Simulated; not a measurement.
**C2H5BFN: an energy map over angle C2–N3–C4 and change of the bonds N3–C2, N3–C4, all alike**

Aim: map the energy of C₂H₅BFN, SMILES BCN=CF over two coordinates, and find its wells, ridges and stiffness.

Computed with an electronic-structure code. Level: RKS PBE-D4/def2-TZVP.

**1. The system as given**

SMILES `BCN=CF`, 10 atoms, charge 0, spin multiplicity 1.

Atoms are counted from 1 here; the program's logs count them from 0.

Bond lengths: B1–C2 1.562 Å, B1–H6 1.215 Å, B1–H7 1.218 Å, C2–N3 1.441 Å, C2–H8 1.127 Å, C2–H9 1.121 Å, N3–C4 1.257 Å, C4–F5 1.340 Å, C4–H10 1.115 Å. Angles: C2–B1–H6 122.0°, C2–B1–H7 117.8°, H6–B1–H7 120.2°, B1–C2–N3 117.0°, B1–C2–H8 98.3°, B1–C2–H9 111.6°, N3–C2–H8 109.0°, N3–C2–H9 115.1°, H8–C2–H9 103.4°, C2–N3–C4 119.2°, N3–C4–F5 121.0°, N3–C4–H10 128.1°, F5–C4–H10 110.9°.

Coordinates:

```xyz
10

B    -1.4219    0.6873   -0.6908
C    -0.1729   -0.2404   -0.5569
N     0.9784    0.3051    0.1169
C     1.4149   -0.2689    1.1468
F     2.4649    0.2243    1.8183
H    -1.3822    1.8656   -0.3983
H    -2.4360    0.2089   -1.1656
H     0.0632   -0.3549   -1.6530
H    -0.4608   -1.2778   -0.2437
H     1.0357   -1.2004    1.6291
```

This geometry comes from a loose relaxation at PBE in a small basis, which is not shown.

**2. Relaxing the molecule**

input.yaml reads:

```yaml
crystal:
  periodic: [false, false, false]
  atoms:
    - { symbol: B, position_ang: [-1.421915, 0.687316, -0.690756] }
    - { symbol: C, position_ang: [-0.172941, -0.240426, -0.556856] }
    - { symbol: "N", position_ang: [0.978387, 0.305115, 0.116927] }
    - { symbol: C, position_ang: [1.414908, -0.268869, 1.146754] }
    - { symbol: F, position_ang: [2.464904, 0.224298, 1.818283] }
    - { symbol: H, position_ang: [-1.382186, 1.865643, -0.398286] }
    - { symbol: H, position_ang: [-2.43602, 0.20885, -1.165635] }
    - { symbol: H, position_ang: [0.063237, -0.35495, -1.652952] }
    - { symbol: H, position_ang: [-0.460838, -1.277778, -0.243652] }
    - { symbol: H, position_ang: [1.035665, -1.200397, 1.629072] }
basis:
  gaussian: { orbitals: def2-TZVP }
hamiltonian:
  xc: pbe
  dispersion: d4
output:
  forces: true
relax:
  f_tol: 0.003
  max_steps: 120
```

Started as:

```bash
dft run input.yaml --threads 1 --pin off --max-ram 2560MiB --backend cpu --events-out ev --progress --plain --runs-dir out
```

Standard output, shortened:

```text
Warning: RAYON_NUM_THREADS=1 ignored (pool sized by the plan → 1); use --threads N
[...]
Functional definition: PBE
[...]
1060 factors; their error is unknown
[...]
mean field -7031.63433879 eV, -258.4077957376 hartree, gradient 2.3e-5 eV, S^2 0.000000; 0 other end points of the search recorded, 0 dependent functions left out
[...]
reference -7031.63438152 eV, -258.4077973079 hartree; 19, 19 occupied and 166, 166 virtual orbitals, 1060 factors
relax step   1: F+E_penalty+E_count = -7031.78877280 eV  Δ(F+E_penalty+E_count) = +0.000e0 eV  max|allowed force component| = 5.970e-1 eV/Å  Δτ_max = 0.0000 Å  (31 SCF iters, accepted)
[...]
relax step   4: F+E_penalty+E_count = -7031.80515171 eV  Δ(F+E_penalty+E_count) = -1.092e-3 eV  max|allowed force component| = 6.527e-2 eV/Å  Δτ_max = 0.0133 Å  (33 SCF iters, accepted)
[...]
relax step   7: F+E_penalty+E_count = -7031.80574284 eV  Δ(F+E_penalty+E_count) = -3.037e-5 eV  max|allowed force component| = 4.699e-2 eV/Å  Δτ_max = 0.0163 Å  (33 SCF iters, accepted)
[...]
relax step  10: F+E_penalty+E_count = -7031.80606698 eV  Δ(F+E_penalty+E_count) = +1.185e-4 eV  max|allowed force component| = 5.991e-2 eV/Å  Δτ_max = 0.0140 Å  (33 SCF iters, rejected (line search))
[...]
relax step  13: F+E_penalty+E_count = -7031.80642329 eV  Δ(F+E_penalty+E_count) = -1.267e-5 eV  max|allowed force component| = 8.526e-3 eV/Å  Δτ_max = 0.0056 Å  (34 SCF iters, accepted)
[...]
relax step  14: F+E_penalty+E_count = -7031.80643133 eV  Δ(F+E_penalty+E_count) = -8.034e-6 eV  max|allowed force component| = 4.014e-3 eV/Å  Δτ_max = 0.0021 Å  (34 SCF iters, accepted)
[...]
relax step  15: F+E_penalty+E_count = -7031.80643321 eV  Δ(F+E_penalty+E_count) = -1.886e-6 eV  max|allowed force component| = 1.526e-3 eV/Å  Δτ_max = 0.0018 Å  (34 SCF iters, accepted)
1060 factors; their error is unknown
[...]
mean field -7031.65151705 eV, -258.4084270271 hartree, gradient 2.3e-5 eV, S^2 0.000000; 1 other end points of the search recorded, 0 dependent functions left out
[...]
reference -7031.65155934 eV, -258.4084285812 hartree; 19, 19 occupied and 166, 166 virtual orbitals, 1060 factors
Total energy: -7031.80647550 eV, -258.4141216451 hartree
Atom 0 at    -1.417649     0.689434    -0.688805 Å, force     0.000084    -0.000567     0.000913 eV/Å
Atom 1 at    -0.172387    -0.239506    -0.580612 Å, force     0.000896     0.001526     0.000622 eV/Å
Atom 2 at     0.988927     0.304119     0.094796 Å, force    -0.001167    -0.000439    -0.000496 eV/Å
Atom 3 at     1.400644    -0.264147     1.129359 Å, force    -0.000507    -0.000232     0.000345 eV/Å
Atom 4 at     2.463845     0.227402     1.802712 Å, force     0.000289     0.000142    -0.000127 eV/Å
Atom 5 at    -1.402817     1.826834    -0.307647 Å, force     0.000155     0.000302    -0.000120 eV/Å
Atom 6 at    -2.404811     0.234528    -1.204207 Å, force    -0.000072     0.000140    -0.000482 eV/Å
Atom 7 at     0.091618    -0.413676    -1.648643 Å, force     0.000207    -0.000283    -0.000909 eV/Å
Atom 8 at    -0.477053    -1.247365    -0.219443 Å, force    -0.000200    -0.000671     0.000176 eV/Å
Atom 9 at     1.012884    -1.168822     1.625391 Å, force     0.000317     0.000083     0.000079 eV/Å
Dipole moment:    -0.286330    -0.425796    -0.051027 e Å
```

Wall time 59 s (1 thread of Intel Xeon Platinum 8488C (Sapphire Rapids), shared host); peak memory 0.36 GiB.

Step by step:

```csv
step,energy from step 1 (eV),largest force component (eV/Å)
1,0.0000,0.5970
2,-0.0134,0.3128
3,-0.0153,0.1183
4,-0.0164,0.0653
5,-0.0168,0.0233
6,-0.0169,0.0383
7,-0.0170,0.0470
8,-0.0173,0.0399
9,-0.0174,0.0460
10,-0.0173,0.0599
11,-0.0176,0.0157
12,-0.0176,0.0116
13,-0.0176,0.0085
14,-0.0177,0.0040
15,-0.0177,0.0015
```

Bond lengths before and after, largest changes first:

```csv
bond,before (Å),after (Å),change (Å)
B1–H6,1.215,1.200,-0.015
B1–H7,1.218,1.203,-0.015
C4–H10,1.115,1.102,-0.013
C2–H8,1.127,1.114,-0.013
C4–F5,1.340,1.351,+0.011
C2–H9,1.121,1.113,-0.008
C2–N3,1.441,1.449,+0.008
N3–C4,1.257,1.250,-0.007
```

**3. The grid**

First coordinate, angle C2–N3–C4: 11 values from 73.6 to 163.6 °. Second coordinate, change of the bonds N3–C2, N3–C4, all alike: 11 values from −0.148 to 0.229 Å.

Nothing else is relaxed (all other coordinates rigid). Energies count from the relaxed molecule at the same level. Points are written as (first, second).

Below, 3 of the grid's runs; all are launched alike.

**4. Point (118.6°, 0.003 Å)**

input.yaml reads:

```yaml
crystal:
  periodic: [false, false, false]
  atoms:
    - { symbol: B, position_ang: [-1.420025, 0.688383, -0.690251] }
    - { symbol: C, position_ang: [-0.174787, -0.240588, -0.582051] }
    - { symbol: "N", position_ang: [0.988927, 0.304119, 0.094796] }
    - { symbol: C, position_ang: [1.401669, -0.265476, 1.131845] }
    - { symbol: F, position_ang: [2.464875, 0.226113, 1.805161] }
    - { symbol: H, position_ang: [-1.405176, 1.825773, -0.309065] }
    - { symbol: H, position_ang: [-2.407185, 0.233512, -1.205688] }
    - { symbol: H, position_ang: [0.089239, -0.414738, -1.65008] }
    - { symbol: H, position_ang: [-0.479484, -1.248449, -0.220914] }
    - { symbol: H, position_ang: [1.013942, -1.170148, 1.627909] }
basis:
  gaussian: { orbitals: def2-TZVP }
hamiltonian:
  xc: pbe
  dispersion: d4
output:
  forces: true
```

Started as:

```bash
dft run input.yaml --threads 1 --pin off --max-ram 2560MiB --backend cpu --events-out ev --progress --plain --runs-dir out
```

Standard output, shortened:

```text
Warning: RAYON_NUM_THREADS=1 ignored (pool sized by the plan → 1); use --threads N
[...]
[... 1 set-up line as earlier in the session ...]
[...]
1060 factors; their error is unknown
[...]
mean field -7031.65117168 eV, -258.4084143349 hartree, gradient 2.3e-5 eV, S^2 0.000000; 0 other end points of the search recorded, 0 dependent functions left out
[...]
reference -7031.65121404 eV, -258.4084158915 hartree; 19, 19 occupied and 166, 166 virtual orbitals, 1060 factors
Total energy: -7031.80599928 eV, -258.4141041442 hartree
Atom 0 at    -1.420025     0.688383    -0.690251 Å, force     0.006520     0.001847     0.005949 eV/Å
Atom 1 at    -0.174787    -0.240588    -0.582051 Å, force     0.057131     0.016496     0.049004 eV/Å
Atom 2 at     0.988927     0.304119     0.094796 Å, force     0.016455    -0.104866     0.126755 eV/Å
Atom 3 at     1.401669    -0.265476     1.131845 Å, force    -0.076401     0.079715    -0.165056 eV/Å
Atom 4 at     2.464875     0.226113     1.805161 Å, force    -0.014168     0.000175    -0.015953 eV/Å
Atom 5 at    -1.405176     1.825773    -0.309065 Å, force    -0.000511     0.000370    -0.000436 eV/Å
Atom 6 at    -2.407185     0.233512    -1.205688 Å, force     0.000511    -0.000379    -0.001163 eV/Å
Atom 7 at     0.089239    -0.414738    -1.650080 Å, force     0.007184     0.001421     0.003367 eV/Å
Atom 8 at    -0.479484    -1.248449    -0.220914 Å, force     0.004113     0.002607     0.001134 eV/Å
Atom 9 at     1.013942    -1.170148     1.627909 Å, force    -0.000833     0.002614    -0.003602 eV/Å
Dipole moment:    -0.286496    -0.426816    -0.049889 e Å
```

Run time: 3.6 s. Hardware: 1 thread of Intel Xeon Platinum 8488C (Sapphire Rapids), shared host; peak memory 0.2 GiB.

Energy on the map's scale: 0.01 kcal/mol.

**5. Grid point (163.6°, 0.116 Å)**

input.yaml reads:

```yaml
crystal:
  periodic: [false, false, false]
  atoms:
    - { symbol: B, position_ang: [-1.11673, 1.396211, -1.105077] }
    - { symbol: C, position_ang: [-0.132617, 0.194566, -0.991563] }
    - { symbol: "N", position_ang: [0.988927, 0.304119, 0.094796] }
    - { symbol: C, position_ang: [1.787907, 0.083548, 1.180713] }
    - { symbol: F, position_ang: [2.814024, 0.918332, 1.455739] }
    - { symbol: H, position_ang: [-0.984932, 2.39523, -0.454101] }
    - { symbol: H, position_ang: [-2.012619, 1.304891, -1.902642] }
    - { symbol: H, position_ang: [0.350169, 0.183066, -1.995311] }
    - { symbol: H, position_ang: [-0.699499, -0.76299, -0.963704] }
    - { symbol: H, position_ang: [1.733168, -0.722598, 1.930362] }
basis:
  gaussian: { orbitals: def2-TZVP }
hamiltonian:
  xc: pbe
  dispersion: d4
output:
  forces: true
```

Started as:

```bash
dft run input.yaml --threads 1 --pin off --max-ram 2560MiB --backend cpu --events-out ev --progress --plain --runs-dir out
```

Standard output, shortened:

```text
Warning: RAYON_NUM_THREADS=1 ignored (pool sized by the plan → 1); use --threads N
[...]
[... 1 set-up line as earlier in the session ...]
[...]
1060 factors; their error is unknown
[...]
mean field -7030.04383554 eV, -258.3493458214 hartree, gradient 1.0e-5 eV, S^2 0.000000; 0 other end points of the search recorded, 0 dependent functions left out
[...]
reference -7030.04388082 eV, -258.3493474853 hartree; 19, 19 occupied and 166, 166 virtual orbitals, 1060 factors
Total energy: -7030.18683967 eV, -258.3546011263 hartree
Atom 0 at    -1.116730     1.396211    -1.105077 Å, force     0.237251     0.068639     0.326510 eV/Å
Atom 1 at    -0.132617     0.194566    -0.991563 Å, force     1.595255    -0.359240     2.194313 eV/Å
Atom 2 at     0.988927     0.304119     0.094796 Å, force     2.760391    -0.268453     3.146218 eV/Å
Atom 3 at     1.787907     0.083548     1.180713 Å, force    -5.036709     0.408217    -5.830034 eV/Å
Atom 4 at     2.814024     0.918332     1.455739 Å, force    -0.007686     0.060826    -0.105729 eV/Å
Atom 5 at    -0.984932     2.395230    -0.454101 Å, force    -0.034369    -0.015932    -0.027019 eV/Å
Atom 6 at    -2.012619     1.304891    -1.902642 Å, force     0.051278    -0.082534    -0.030259 eV/Å
Atom 7 at     0.350169     0.183066    -1.995311 Å, force     0.260784     0.018909     0.229977 eV/Å
Atom 8 at    -0.699499    -0.762990    -0.963704 Å, force     0.195485     0.056208     0.181726 eV/Å
Atom 9 at     1.733168    -0.722598     1.930362 Å, force    -0.021681     0.113358    -0.085704 eV/Å
Dipole moment:    -0.282191    -0.332083    -0.121413 e Å
```

It took 3.4 s on 1 thread of Intel Xeon Platinum 8488C (Sapphire Rapids), shared host; peak memory 0.2 GiB.

That is 37 kcal/mol from the zero.

**6. The run at (73.6°, 0.154 Å)**

input.yaml reads:

```yaml
crystal:
  periodic: [false, false, false]
  atoms:
    - { symbol: B, position_ang: [-1.663458, -0.072076, -0.15634] }
    - { symbol: C, position_ang: [-0.23614, -0.694807, -0.173159] }
    - { symbol: "N", position_ang: [0.988927, 0.304119, 0.094796] }
    - { symbol: C, position_ang: [1.022271, -0.648474, 1.125795] }
    - { symbol: F, position_ang: [1.958255, -0.572532, 2.097179] }
    - { symbol: H, position_ang: [-1.846029, 1.106851, -0.029928] }
    - { symbol: H, position_ang: [-2.594937, -0.817995, -0.308064] }
    - { symbol: H, position_ang: [-0.153915, -1.080386, -1.214932] }
    - { symbol: H, position_ang: [-0.213857, -1.617499, 0.449085] }
    - { symbol: H, position_ang: [0.362296, -1.515613, 1.291153] }
basis:
  gaussian: { orbitals: def2-TZVP }
hamiltonian:
  xc: pbe
  dispersion: d4
output:
  forces: true
```

Started as:

```bash
dft run input.yaml --threads 1 --pin off --max-ram 2560MiB --backend cpu --events-out ev --progress --plain --runs-dir out
```

Standard output, shortened:

```text
Warning: RAYON_NUM_THREADS=1 ignored (pool sized by the plan → 1); use --threads N
[...]
[... 1 set-up line as earlier in the session ...]
[...]
1060 factors; their error is unknown
[...]
mean field -7027.20681522 eV, -258.2450872474 hartree, gradient 2.2e-5 eV, S^2 0.000000; 0 other end points of the search recorded, 0 dependent functions left out
[...]
reference -7027.20685496 eV, -258.2450887077 hartree; 19, 19 occupied and 166, 166 virtual orbitals, 1060 factors
Total energy: -7027.36904669 eV, -258.2510491440 hartree
Atom 0 at    -1.663458    -0.072076    -0.156340 Å, force     0.278347    -0.045169    -0.223595 eV/Å
Atom 1 at    -0.236140    -0.694807    -0.173159 Å, force    -4.059442     1.592041    -5.547611 eV/Å
Atom 2 at     0.988927     0.304119     0.094796 Å, force    -2.232069    -7.446770     5.203616 eV/Å
Atom 3 at     1.022271    -0.648474     1.125795 Å, force     5.354407     5.036449     0.729451 eV/Å
Atom 4 at     1.958255    -0.572532     2.097179 Å, force     0.666287     0.387329     0.398003 eV/Å
Atom 5 at    -1.846029     1.106851    -0.029928 Å, force    -0.029888     0.029618     0.058004 eV/Å
Atom 6 at    -2.594937    -0.817995    -0.308064 Å, force    -0.055079    -0.016573     0.014808 eV/Å
Atom 7 at    -0.153915    -1.080386    -1.214932 Å, force    -0.010522     0.039305    -0.151865 eV/Å
Atom 8 at    -0.213857    -1.617499     0.449085 Å, force    -2.573472    -0.073631    -3.692848 eV/Å
Atom 9 at     0.362296    -1.515613     1.291153 Å, force     2.661430     0.497400     3.212037 eV/Å
Dipole moment:    -0.238207    -0.460178    -0.005728 e Å
```

It took 3.5 s on 1 thread of Intel Xeon Platinum 8488C (Sapphire Rapids), shared host; peak memory 0.2 GiB.

On the map this point reads 102 kcal/mol.

**7. The map**

121 points were computed. Energies in kcal/mol, from the relaxed molecule at the same level:

| change of the bonds N3–C2, N3–C4, all alike (Å) ↓, angle C2–N3–C4 (°) → | 73.6 | 82.6 | 91.6 | 100.6 | 109.6 | 118.6 | 127.6 | 136.6 | 145.6 | 154.6 | 163.6 |
| --- | --- | --- | --- | --- | --- | --- | --- | --- | --- | --- | --- |
| 0.229 | 99 | 59 | 42 | 37 | 37 | 40 | 45 | 52 | 59 | 66 | 72 |
| 0.192 | 99 | 54 | 35 | 28 | 28 | 30 | 35 | 41 | 48 | 54 | 60 |
| 0.154 | 102 | 51 | 29 | 21 | 19 | 21 | 25 | 31 | 37 | 43 | 48 |
| 0.116 | 108 | 50 | 25 | 15 | 12 | 13 | 17 | 22 | 27 | 33 | 37 |
| 0.078 | 117 | 52 | 23 | 10 | 6 | 6 | 9 | 14 | 19 | 24 | 28 |
| 0.040 | 131 | 57 | 23 | 8 | 2 | 2 | 4 | 8 | 12 | 17 | 21 |
| 0.003 | 148 | 66 | 27 | 9 | 2 | 0 | 1 | 5 | 9 | 13 | 16 |
| −0.035 | 172 | 80 | 35 | 14 | 5 | 2 | 2 | 4 | 8 | 11 | 14 |
| −0.073 | 203 | 100 | 49 | 24 | 12 | 8 | 7 | 8 | 11 | 14 | 17 |
| −0.111 | 242 | 126 | 69 | 40 | 26 | 19 | 17 | 18 | 20 | 22 | 24 |
| −0.148 | 290 | 161 | 96 | 63 | 45 | 37 | 34 | 33 | 34 | 36 | 38 |

The largest force on an atom (eV/Å) at each point:

| change of the bonds N3–C2, N3–C4, all alike (Å) ↓, angle C2–N3–C4 (°) → | 73.6 | 82.6 | 91.6 | 100.6 | 109.6 | 118.6 | 127.6 | 136.6 | 145.6 | 154.6 | 163.6 |
| --- | --- | --- | --- | --- | --- | --- | --- | --- | --- | --- | --- |
| 0.229 | 10.6 | 9.9 | 9.0 | 7.9 | 6.8 | 6.9 | 7.2 | 7.6 | 8.0 | 8.5 | 8.9 |
| 0.192 | 10.1 | 9.5 | 8.6 | 7.5 | 6.5 | 6.6 | 6.9 | 7.4 | 7.9 | 8.3 | 8.8 |
| 0.154 | 9.4 | 8.8 | 7.9 | 6.9 | 5.9 | 6.0 | 6.5 | 6.9 | 7.5 | 8.0 | 8.4 |
| 0.116 | 8.3 | 7.8 | 7.0 | 6.1 | 5.1 | 5.2 | 5.7 | 6.2 | 6.8 | 7.3 | 7.7 |
| 0.078 | 9.7 | 6.5 | 5.7 | 4.9 | 4.0 | 4.0 | 4.6 | 5.2 | 5.8 | 6.3 | 6.7 |
| 0.040 | 11.3 | 6.3 | 4.1 | 3.3 | 2.6 | 2.3 | 3.0 | 3.7 | 4.3 | 4.9 | 5.3 |
| 0.003 | 13.2 | 7.7 | 4.4 | 2.4 | 1.0 | 0.2 | 1.1 | 1.9 | 2.6 | 3.1 | 3.4 |
| −0.035 | 15.5 | 9.7 | 6.9 | 4.9 | 3.6 | 2.6 | 2.4 | 2.4 | 2.2 | 1.9 | 1.5 |
| −0.073 | 18.1 | 13.3 | 10.5 | 8.7 | 7.3 | 6.3 | 5.5 | 5.0 | 4.6 | 4.2 | 3.7 |
| −0.111 | 21.9 | 18.1 | 15.4 | 13.5 | 12.1 | 11.0 | 10.1 | 9.2 | 8.5 | 7.9 | 7.4 |
| −0.148 | 27.4 | 23.9 | 21.3 | 19.4 | 17.9 | 16.7 | 15.7 | 14.8 | 14.0 | 13.3 | 12.7 |

**8. Results**

```
                       quantity                                                                           value
                   lowest point                                                (118.6°, 0.003 Å), 0.01 kcal/mol
         highest computed point                                (73.6°, −0.148 Å), 290 kcal/mol above the lowest
largest force on an atom (eV/Å)  0.2 at (118.6°, 0.003 Å) to 27.4 at (73.6°, −0.148 Å); 0.2 at the lowest point
        time for the whole task                                                  9 min on 1 thread, shared host
```

**Reading.** The lowest computed point is at (118.6°, 0.003 Å), 0.01 kcal/mol from the relaxed molecule at the same level. The grid is coarse, so the true minimum lies between grid points and may sit elsewhere than the lowest one. No other kind of well shows on this grid. The highest computed point, (73.6°, −0.148 Å), lies 290 kcal/mol above the lowest. Round the minimum the valley is somewhat tilted: raising angle C2–N3–C4 shifts the best value of the second coordinate downwards (coupling k₁₂/√(k₁₁k₂₂) about 0.3).
